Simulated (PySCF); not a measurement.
# OsBr6 (-2): ligand-field states

What do calculations give for the ligand-field states of OsBr6 (-2)?

Programs: PySCF 2.14.0, with routines of our own; each step states its level. All values are computed. Atoms count from 0.

## (1) The system as given

7 atoms, charge -2, states of the metal's open shell are computed; geometry from: model geometry, bond lengths from ionic radii.

## (2) Ligand-field states: state-averaged CASSCF in water

What the job is given:

```
{"job": {"kind": "lf", "basis": {"metal": "x2c-TZVPall", "ligand": "x2c-SVPall"}, "nevpt": true, "solvent": "water"}, "charge": -2, "metal": "Os", "open_shell": "d4"}
Os     0.000000     0.000000     0.000000
Br     0.000000     0.000000     2.490000
Br     0.000000     0.000000    -2.490000
Br     2.490000     0.000000     0.000000
Br    -2.490000     0.000000     0.000000
Br     0.000000     2.490000     0.000000
Br    -0.000000    -2.490000     0.000000
```

With the program's defaults for keys left out, this is: state-averaged CASSCF of the metal d shell, SC-NEVPT2 on the averaged canonical orbitals, state-interaction spin-orbit coupling.

The run is started by

```bash
$ OMP_NUM_THREADS=1 python lf_run.py task.json out
```

This one command runs all jobs of the session in turn.

Log:

```text
basis functions 273, electrons 288, active (4e, 5o)
stage 1: DIIS on the effective Fock matrix, level shift 0.30
cycle   1  E = -32873.3059862915  dE = -3.287e+04  max|g| = 1.679e+00
cycle   2  E = -32874.8908834293  dE = -1.585e+00  max|g| = 9.176e-01
cycle   3  E = -32876.4129708664  dE = -1.522e+00  max|g| = 5.064e-01
cycle   4  E = -32876.6242201833  dE = -2.112e-01  max|g| = 2.636e-01
cycle   5  E = -32876.6789828101  dE = -5.476e-02  max|g| = 1.320e-01
cycle   6  E = -32876.7007039527  dE = -2.172e-02  max|g| = 2.687e-02
cycle   7  E = -32876.7028227602  dE = -2.119e-03  max|g| = 9.635e-03
cycle   8  E = -32876.7033215053  dE = -4.987e-04  max|g| = 1.043e-02
cycle   9  E = -32876.7035331591  dE = -2.117e-04  max|g| = 4.012e-03
cycle  10  E = -32876.7035732532  dE = -4.009e-05  max|g| = 4.248e-03
cycle  11  E = -32876.7035988770  dE = -2.562e-05  max|g| = 2.710e-03
...
cycle  33  E = -32876.7036145648  dE = -7.334e-09  max|g| = 1.396e-04
cycle  34  E = -32876.7036145707  dE = -5.872e-09  max|g| = 1.248e-04
cycle  35  E = -32876.7036145754  dE = -4.744e-09  max|g| = 1.115e-04
cycle  36  E = -32876.7036145793  dE = -3.834e-09  max|g| = 9.945e-05
cycle  37  E = -32876.7036145823  dE = -3.078e-09  max|g| = 8.851e-05
cycle  38  E = -32876.7036145849  dE = -2.525e-09  max|g| = 7.844e-05
cycle  39  E = -32876.7036145868  dE = -1.957e-09  max|g| = 6.969e-05
cycle  40  E = -32876.7036145884  dE = -1.535e-09  max|g| = 6.195e-05
stage 2: quasi-Newton rotations from the point of smallest gradient
cycle  43  E = -32876.7036145926  dE = -4.213e-09  max|g| = 2.624e-05
cycle  44  E = -32876.7036145939  dE = -1.382e-09  max|g| = 6.679e-06
converged average energy = -32876.7036145939

 mult deg   label        CASSCF/cm-1   NEVPT2/cm-1
   3   3   3T1g                0.0           0.0
   1   3   1T2g             7457.6        7249.8
   1   2   1Eg              8424.5        7837.9
   1   1   1A1g            17072.7       16657.8
   5   2   5Eg             11064.4       18200.9
   3   2   3Eg             21594.1       27510.7
   3   3   3T1g            24294.6       30425.2
   3   3   3T2g            24847.3       30866.4
   3   1   3A1g            25612.5       31276.9
   3   1   3A2g            26446.0       32025.1
   3   2   3Eg             27012.2       32172.9
   1   3   1T2g            29046.1       34691.2
   1   1   1A2g            29123.8       34783.3
   1   3   1T1g            30629.9       35944.8
   1   2   1Eg             31596.2       36197.6
   1   1   1A1g            37329.9       39234.7
   3   3   3T2g            36269.2       39666.7
   3   3   3T1g            36113.4       40111.3
   1   3   1T1g            41466.2       44075.6
   1   3   1T2g            42824.1       45242.7
   5   3   5T2g            39338.4       50256.3
   3   3   3T1g            49627.7       58398.1
   3   3   3T2g            50112.9       58910.9
   3   3   3T2g            53332.7       60639.5
   3   3   3T1g            55166.7       62126.6
   3   2   3Eg             53834.7       62269.5
   1   3   1T2g            54493.4       62988.4
   1   2   1Eg             55920.8       64056.0
   1   1   1A1g            56998.1       64761.1
   1   3   1T2g            60203.1       66200.8
   3   3   3T1g            63585.3       67645.3
   1   3   1T1g            62111.7       67683.3
   1   1   1A2g            61951.8       67766.2
   3   1   3A2g            67266.9       71720.1
   1   2   1Eg             68870.8       72708.7
   1   3   1T2g            73922.0       75243.7
   1   2   1Eg             82076.2       81436.4
   1   1   1A1g            87453.4       86090.8
   3   3   3T1g            81337.0       88375.3
   3   3   3T2g            85951.1       91551.2
   1   3   1T1g            84605.5       91793.4
   1   3   1T2g            93451.3       96197.0
   1   1   1A1g           118476.4      118692.7

spin-orbit levels / cm-1
      0.00  x1  3T1g 0.88 1A1g 0.07
   3283.22  x3  3T1g 0.96
   5695.99  x3  3T1g 0.83 1T2g 0.14
   5879.80  x2  3T1g 0.87 1Eg 0.10
  13272.04  x3  1T2g 0.82 3T1g 0.15
  13658.48  x2  1Eg 0.87 3T1g 0.10
  22873.72  x1  1A1g 0.86 3T1g 0.07 3T1g 0.04
  23267.71  x1  5Eg 0.96
  23327.05  x3  5Eg 0.94
  23397.17  x2  5Eg 0.93
  23440.30  x3  5Eg 0.91
  23504.27  x1  5Eg 0.88 3T1g 0.04
  31367.09  x3  3Eg 0.69 3T1g 0.10 3T2g 0.08
  32514.62  x3  3Eg 0.89
  33748.12  x1  3T1g 0.87 1A1g 0.04 5Eg 0.04
  34093.17  x3  3T1g 0.60 3A1g 0.12 3Eg 0.11
  34823.89  x2  3T2g 0.79 3T1g 0.06 3T1g 0.06
  35322.54  x3  3T2g 0.75 3Eg 0.13 3T1g 0.04
  35876.60  x3  3T2g 0.38 3Eg 0.37 1T2g 0.11
  36375.96  x3  3A2g 0.40 3T1g 0.32 3T2g 0.09
  36836.48  x3  3A1g 0.78 3T1g 0.14
  37027.19  x3  3A2g 0.46 3T1g 0.35 1T2g 0.03
  37083.51  x2  3T1g 0.88 3T2g 0.06
  37777.40  x3  3Eg 0.88 3T2g 0.05
  37963.79  x1  3T2g 0.81 1A2g 0.14 3T2g 0.04
  38130.52  x3  3Eg 0.38 3T2g 0.32 3T1g 0.22
```

Wall time 3.6 min (1 thread of Arm Neoverse V2, shared host); peak memory 1.1 GiB.

Warnings kept with the result: an active orbital is not mainly the metal shell.

An active orbital is only 60 % metal, under the run's own bar for a metal shell, so levels, ζ, ground spin and magnetism of this run may not be those of the metal's shell and are not read here.

## (3) Ligand-field states: state-averaged CASSCF (axial bond length × 0.9) in water

What the job is given:

```
{"job": {"kind": "lf", "basis": {"metal": "x2c-TZVPall", "ligand": "x2c-SVPall"}, "nevpt": true, "solvent": "water", "reuse": true}, "charge": -2, "metal": "Os", "open_shell": "d4"}
Os     0.000000     0.000000     0.000000
Br     0.000000     0.000000     2.241000
Br     0.000000     0.000000    -2.241000
Br     2.490000     0.000000     0.000000
Br    -2.490000     0.000000     0.000000
Br     0.000000     2.490000     0.000000
Br    -0.000000    -2.490000     0.000000
```

Level: state-averaged CASSCF of the metal d shell, SC-NEVPT2 on the averaged canonical orbitals, state-interaction spin-orbit coupling.

Log:

```text
basis functions 273, electrons 288, active (4e, 5o)
start from the orbitals of the previous structure
stage 1: DIIS on the effective Fock matrix, level shift 0.30
cycle   1  E = -32870.6013602479  dE = -3.287e+04  max|g| = 7.460e+01
cycle   2  E = -32875.2433751923  dE = -4.642e+00  max|g| = 5.404e-01
cycle   3  E = -32875.8820004217  dE = -6.386e-01  max|g| = 5.912e-01
cycle   4  E = -32876.5771677440  dE = -6.952e-01  max|g| = 2.023e-01
cycle   5  E = -32876.6231435275  dE = -4.598e-02  max|g| = 3.264e-02
cycle   6  E = -32876.6257580599  dE = -2.615e-03  max|g| = 2.010e-02
cycle   7  E = -32876.6266402965  dE = -8.822e-04  max|g| = 1.152e-02
cycle   8  E = -32876.6268715560  dE = -2.313e-04  max|g| = 6.400e-03
cycle   9  E = -32876.6269334915  dE = -6.194e-05  max|g| = 4.107e-03
cycle  10  E = -32876.6269572224  dE = -2.373e-05  max|g| = 1.908e-03
...
cycle  35  E = -32876.6269653777  dE =  1.122e-07  max|g| = 3.471e-04
cycle  36  E = -32876.6269652056  dE =  1.722e-07  max|g| = 4.314e-04
cycle  37  E = -32876.6269649401  dE =  2.654e-07  max|g| = 5.358e-04
cycle  38  E = -32876.6269645310  dE =  4.091e-07  max|g| = 6.654e-04
cycle  39  E = -32876.6269639021  dE =  6.289e-07  max|g| = 8.260e-04
cycle  40  E = -32876.6269629386  dE =  9.635e-07  max|g| = 1.025e-03
stage 2: quasi-Newton rotations from the point of smallest gradient
cycle  42  E = -32876.6269656950  dE = -7.014e-09  max|g| = 1.734e-05
cycle  43  E = -32876.6269656963  dE = -1.375e-09  max|g| = 1.242e-05
cycle  44  E = -32876.6269656964  dE = -7.276e-11  max|g| = 1.047e-05
cycle  45  E = -32876.6269656966  dE = -1.819e-10  max|g| = 3.418e-06
converged average energy = -32876.6269656966

 mult deg   label        CASSCF/cm-1   NEVPT2/cm-1
   3   1   3A2g                0.0           0.0
   3   2   3Eg              1931.2        3912.4
   1   1   1B2g             6731.9        6418.5
   1   1   1B1g             7466.4        6861.1
   1   2   1Eg              8929.3       10514.0
   1   1   1A1g            10301.5       10520.5
   5   1   5A1g            11101.2       18386.8
   1   1   1A1g            18697.5       20160.1
   3   1   3A1g            21399.0       27504.4
   5   1   5B1g            21304.5       27579.8
   3   1   3B2g            24494.2       30427.7
   3   1   3B1g            25034.8       30780.3
   3   1   3A1g            25356.8       30961.0
   3   2   3Eg             25526.5       31639.4
   1   1   1B2g            28433.8       34128.6
   1   1   1B1g            29043.6       34432.9
   3   1   3A2g            29091.1       34608.4
   3   2   3Eg             31426.4       35456.5
   3   1   3B1g            30970.9       35824.6
   1   1   1A1g            33029.6       36584.8
   1   2   1Eg             31364.6       36897.6
   3   2   3Eg             35644.6       38061.1
   1   1   1A2g            33997.0       38821.6
   3   1   3A1g            34553.4       39111.0
   1   2   1Eg             36158.4       39410.2
   3   1   3B1g            36819.3       40802.8
   3   1   3A2g            37650.5       41272.5
   1   2   1Eg             40291.4       42068.5
   1   1   1B1g            38184.0       42434.6
   3   1   3B2g            42625.8       45280.4
   1   1   1A1g            43644.6       45771.9
   1   1   1A2g            45295.7       47200.3
   3   2   3Eg             47004.5       50463.3
   1   1   1B2g            50393.1       51820.8
   1   2   1Eg             51566.3       53523.7
   5   2   5Eg             45700.4       54801.3
   3   1   3A2g            49718.9       58674.8
   5   1   5B2g            48996.4       58734.5
   3   2   3Eg             53402.1       59688.9
   3   2   3Eg             56806.3       63481.2
   1   1   1B1g            55831.1       64191.0
   3   2   3Eg             58044.6       64730.5
   1   1   1B2g            57059.2       64789.6
   3   1   3B1g            59617.0       65174.6
   3   1   3B2g            58240.1       66115.2
   1   1   1A1g            59897.1       66454.1
   1   2   1Eg             62224.6       66680.3
   3   2   3Eg             62076.2       66958.9
   1   2   1Eg             60784.9       67437.5
   3   1   3A2g            62278.8       68801.8
   3   1   3A1g            61581.1       68927.7
   3   1   3B2g            63826.0       69569.5
   1   1   1B2g            63810.7       70156.4
   1   1   1B1g            69115.6       71971.3
   1   1   1A1g            67385.1       72145.2
   1   2   1Eg             69512.5       73018.7
   3   2   3Eg             71649.7       74270.8
   1   1   1A2g            71581.9       75558.6
   3   1   3B1g            72954.2       75972.1
   1   1   1A1g            73797.4       76924.9

spin-orbit levels / cm-1
      0.00  x1  3A2g 0.61 3Eg 0.27 1A1g 0.04
   2220.66  x2  3A2g 0.87 3Eg 0.09
   5199.41  x1  3Eg 0.97
   6030.75  x1  3Eg 0.64 3A2g 0.28 1A1g 0.03
   6358.76  x1  3Eg 0.55 1B2g 0.41
   6713.17  x2  3Eg 0.80 1Eg 0.10 3A2g 0.07
   6767.92  x1  3Eg 0.62 1B1g 0.34
  11513.28  x1  1B2g 0.56 3Eg 0.41
  11524.64  x1  1B1g 0.63 3Eg 0.35
  14217.52  x1  1A1g 0.90 3A2g 0.06
  14248.59  x2  1Eg 0.85 3Eg 0.08 3A2g 0.04
  21476.86  x1  5A1g 0.94
  21477.47  x1  5A1g 0.94
  21538.55  x2  5A1g 0.92
  21573.98  x1  5A1g 0.91
  23977.23  x1  1A1g 0.87 3Eg 0.05
  29501.14  x1  3A1g 0.79 1A2g 0.06 3Eg 0.06
  30071.75  x2  3A1g 0.79 1Eg 0.04 3B2g 0.03
  30331.93  x2  5B1g 0.89
  30333.85  x1  5B1g 0.90 3B2g 0.05
  30342.20  x1  5B1g 0.87 3Eg 0.03
  30353.51  x1  5B1g 0.86 3Eg 0.04
  32990.17  x2  3A1g 0.47 3Eg 0.15 3A2g 0.12
  33164.17  x2  3B2g 0.43 3B1g 0.26 3A1g 0.08
  33179.86  x1  3B2g 0.72 3Eg 0.11 5B1g 0.04
  33513.33  x1  3B1g 0.80 3Eg 0.10 3Eg 0.04
  33596.21  x1  3Eg 0.76 3A2g 0.10 1A1g 0.05
  33803.83  x1  3Eg 0.61 3A1g 0.21 3A1g 0.11
  34135.81  x2  3B1g 0.60 3B2g 0.33
  34516.35  x1  3A1g 0.75 3Eg 0.23
```

Wall time 3.4 min (1 thread of Arm Neoverse V2, shared host); peak memory 0.63 GiB.

Warnings kept with the result: an active orbital is not mainly the metal shell.

An active orbital is only 54 % metal, under the run's own bar for a metal shell, so levels, ζ, ground spin and magnetism of this run may not be those of the metal's shell and are not read here.

## (4) Ligand-field states: state-averaged CASSCF (axial bond length × 0.95) in water

Settings changed since step 3:

```diff
@@ -2,4 +2,4 @@
 Os     0.000000     0.000000     0.000000
-Br     0.000000     0.000000     2.241000
-Br     0.000000     0.000000    -2.241000
+Br     0.000000     0.000000     2.365500
+Br     0.000000     0.000000    -2.365500
 Br     2.490000     0.000000     0.000000
```

Level: state-averaged CASSCF of the metal d shell, SC-NEVPT2 on the averaged canonical orbitals, state-interaction spin-orbit coupling.

Log:

```text
basis functions 273, electrons 288, active (4e, 5o)
start from the orbitals of the previous structure
stage 1: DIIS on the effective Fock matrix, level shift 0.30
cycle   1  E = -32874.1971761266  dE = -3.287e+04  max|g| = 4.162e+01
cycle   2  E = -32876.6075593761  dE = -2.410e+00  max|g| = 3.290e-01
cycle   3  E = -32876.6645613693  dE = -5.700e-02  max|g| = 7.239e-02
cycle   4  E = -32876.2001036916  dE =  4.645e-01  max|g| = 2.146e-01
cycle   5  E = -32876.2206296561  dE = -2.053e-02  max|g| = 1.735e-01
cycle   6  E = -32876.2429313657  dE = -2.230e-02  max|g| = 1.113e-01
cycle   7  E = -32876.2540790077  dE = -1.115e-02  max|g| = 5.659e-02
cycle   8  E = -32876.2566692877  dE = -2.590e-03  max|g| = 2.779e-02
cycle   9  E = -32876.2573285250  dE = -6.592e-04  max|g| = 1.159e-02
cycle  10  E = -32876.2574579223  dE = -1.294e-04  max|g| = 4.415e-03
...
cycle  36  E = -32876.5143924054  dE = -1.299e-01  max|g| = 2.982e-01
cycle  37  E = -32876.6142064767  dE = -9.981e-02  max|g| = 1.520e-01
cycle  39  E = -32876.6679742512  dE = -5.377e-02  max|g| = 5.408e-02
cycle  40  E = -32876.6748699546  dE = -6.896e-03  max|g| = 2.864e-02
cycle  41  E = -32876.6749823178  dE = -1.124e-04  max|g| = 2.502e-02
cycle  42  E = -32876.6758538127  dE = -8.715e-04  max|g| = 3.416e-03
cycle  43  E = -32876.6758735333  dE = -1.972e-05  max|g| = 1.612e-03
cycle  44  E = -32876.6758766030  dE = -3.070e-06  max|g| = 2.746e-04
cycle  45  E = -32876.6758769513  dE = -3.482e-07  max|g| = 8.033e-05
cycle  46  E = -32876.6758769739  dE = -2.260e-08  max|g| = 1.885e-05
cycle  47  E = -32876.6758769761  dE = -2.226e-09  max|g| = 7.870e-06
converged average energy = -32876.6758769761

 mult deg   label        CASSCF/cm-1   NEVPT2/cm-1
   3   1   3A2g                0.0           0.0
   3   2   3Eg               662.0        1518.8
   1   1   1B2g             7183.9        6939.1
   1   1   1B1g             8038.0        7451.7
   1   2   1Eg              7973.3        8549.8
   1   1   1A1g             9280.4        9447.5
   1   1   1A1g            17494.0       17480.6
   5   1   5A1g            11016.1       18223.2
   5   1   5B1g            16263.1       23090.0
   3   1   3A1g            21570.6       27537.5
   3   1   3B2g            24904.5       30878.6
   3   1   3B1g            25175.3       31051.6
   3   2   3Eg             24861.0       31230.3
   3   1   3A1g            25886.7       31407.5
   3   1   3B1g            27221.1       32457.6
   3   1   3A2g            27470.3       33438.7
   3   2   3Eg             28727.9       33990.7
   1   1   1B2g            28929.3       34592.0
   1   1   1B1g            29648.8       35034.9
   3   1   3A1g            30627.0       35752.3
   1   2   1Eg             30629.8       36390.1
   3   1   3B1g            31951.2       36749.3
   1   1   1A1g            33060.3       37106.4
   1   2   1Eg             33436.5       38052.7
   1   1   1A2g            33249.4       38412.7
   3   2   3Eg             35746.4       38792.1
   1   1   1B1g            34658.5       39368.8
   3   1   3A2g            36516.4       40311.8
   1   1   1A1g            39989.9       42297.5
   3   1   3B2g            39609.5       42784.8
   1   2   1Eg             41333.6       43501.0
   1   1   1A2g            42855.4       45166.4
   3   2   3Eg             41494.1       45167.1
   1   1   1B2g            46810.7       48876.0
   1   2   1Eg             46660.8       49028.1
   5   2   5Eg             42915.8       53171.4
   5   1   5B2g            44264.4       54752.4
   3   1   3A2g            50013.8       58754.3
   3   2   3Eg             53290.9       61257.6
   3   2   3Eg             54494.7       62358.0
   3   2   3Eg             55452.0       62533.1
   3   1   3B2g            54336.4       62859.7
   1   1   1B1g            56333.7       64516.7
   3   1   3B1g            57165.0       64686.8
   3   2   3Eg             58910.4       65154.5
   1   1   1B2g            57073.0       65203.9
   3   1   3B2g            58700.0       65409.2
   3   1   3A2g            58800.2       65823.8
   1   2   1Eg             58156.8       65961.3
   3   1   3A1g            57919.7       66000.6
   1   1   1A1g            59426.2       66801.7
   1   1   1B2g            61168.5       67543.3
   1   2   1Eg             63301.9       68472.8
   1   1   1A1g            62542.3       69421.0
   3   2   3Eg             66894.1       70601.3
   1   1   1B1g            65827.3       70802.4
   1   2   1Eg             65794.3       70807.5
   1   1   1A2g            67047.2       72024.9
   3   1   3B1g            70523.0       74481.5
   1   1   1A1g            70868.6       74671.9

spin-orbit levels / cm-1
      0.00  x1  3Eg 0.47 3A2g 0.42 1A1g 0.06
   2872.50  x2  3A2g 0.71 3Eg 0.25
   3859.90  x1  3Eg 0.97
   5605.98  x1  3A2g 0.47 3Eg 0.43 1A1g 0.07
   5744.48  x2  3Eg 0.65 3A2g 0.20 1Eg 0.12
   5909.39  x1  3Eg 0.76 1B2g 0.21
   6173.19  x1  3Eg 0.81 1B1g 0.15
  12283.35  x1  1B2g 0.75 3Eg 0.21
  12510.61  x1  1B1g 0.81 3Eg 0.16
  13478.29  x2  1Eg 0.84 3Eg 0.08 3A2g 0.05
  14177.65  x1  1A1g 0.89 3A2g 0.06
  22370.57  x1  5A1g 0.94
  22372.99  x1  5A1g 0.94
  22453.25  x2  5A1g 0.92
  22493.87  x1  5A1g 0.92
  22688.11  x1  1A1g 0.87 3Eg 0.05
  27096.68  x1  5B1g 0.94
  27106.54  x2  5B1g 0.93
  27154.21  x1  5B1g 0.91
  27161.33  x1  5B1g 0.91
  30529.80  x1  3A1g 0.76 3Eg 0.11 1A2g 0.05
  31225.40  x2  3A1g 0.81 1Eg 0.03
  33878.23  x2  3Eg 0.23 3A1g 0.21 3A2g 0.14
  33972.97  x1  3Eg 0.78 3A2g 0.09 1A1g 0.03
  34220.97  x2  3B2g 0.32 3B1g 0.27 3Eg 0.13
  34445.01  x1  3Eg 0.74 3A1g 0.16 3A1g 0.05
  34545.29  x1  3B2g 0.75 3Eg 0.10 3Eg 0.06
  34978.89  x1  3B1g 0.84 3Eg 0.05 3Eg 0.04
  35490.27  x1  3B1g 0.26 3A1g 0.23 3B2g 0.22
  35490.29  x1  3B1g 0.26 3A1g 0.23 3B2g 0.22
```

Run time: 3.6 min. Hardware: 1 thread of Arm Neoverse V2, shared host; peak memory 0.66 GiB.

Warnings kept with the result: an active orbital is not mainly the metal shell; spin Hamiltonian not valid, low-lying orbital states.

An active orbital is only 58 % metal, under the run's own bar for a metal shell, so levels, ζ, ground spin and magnetism of this run may not be those of the metal's shell and are not read here.

(Continued in part 2 of 2.)
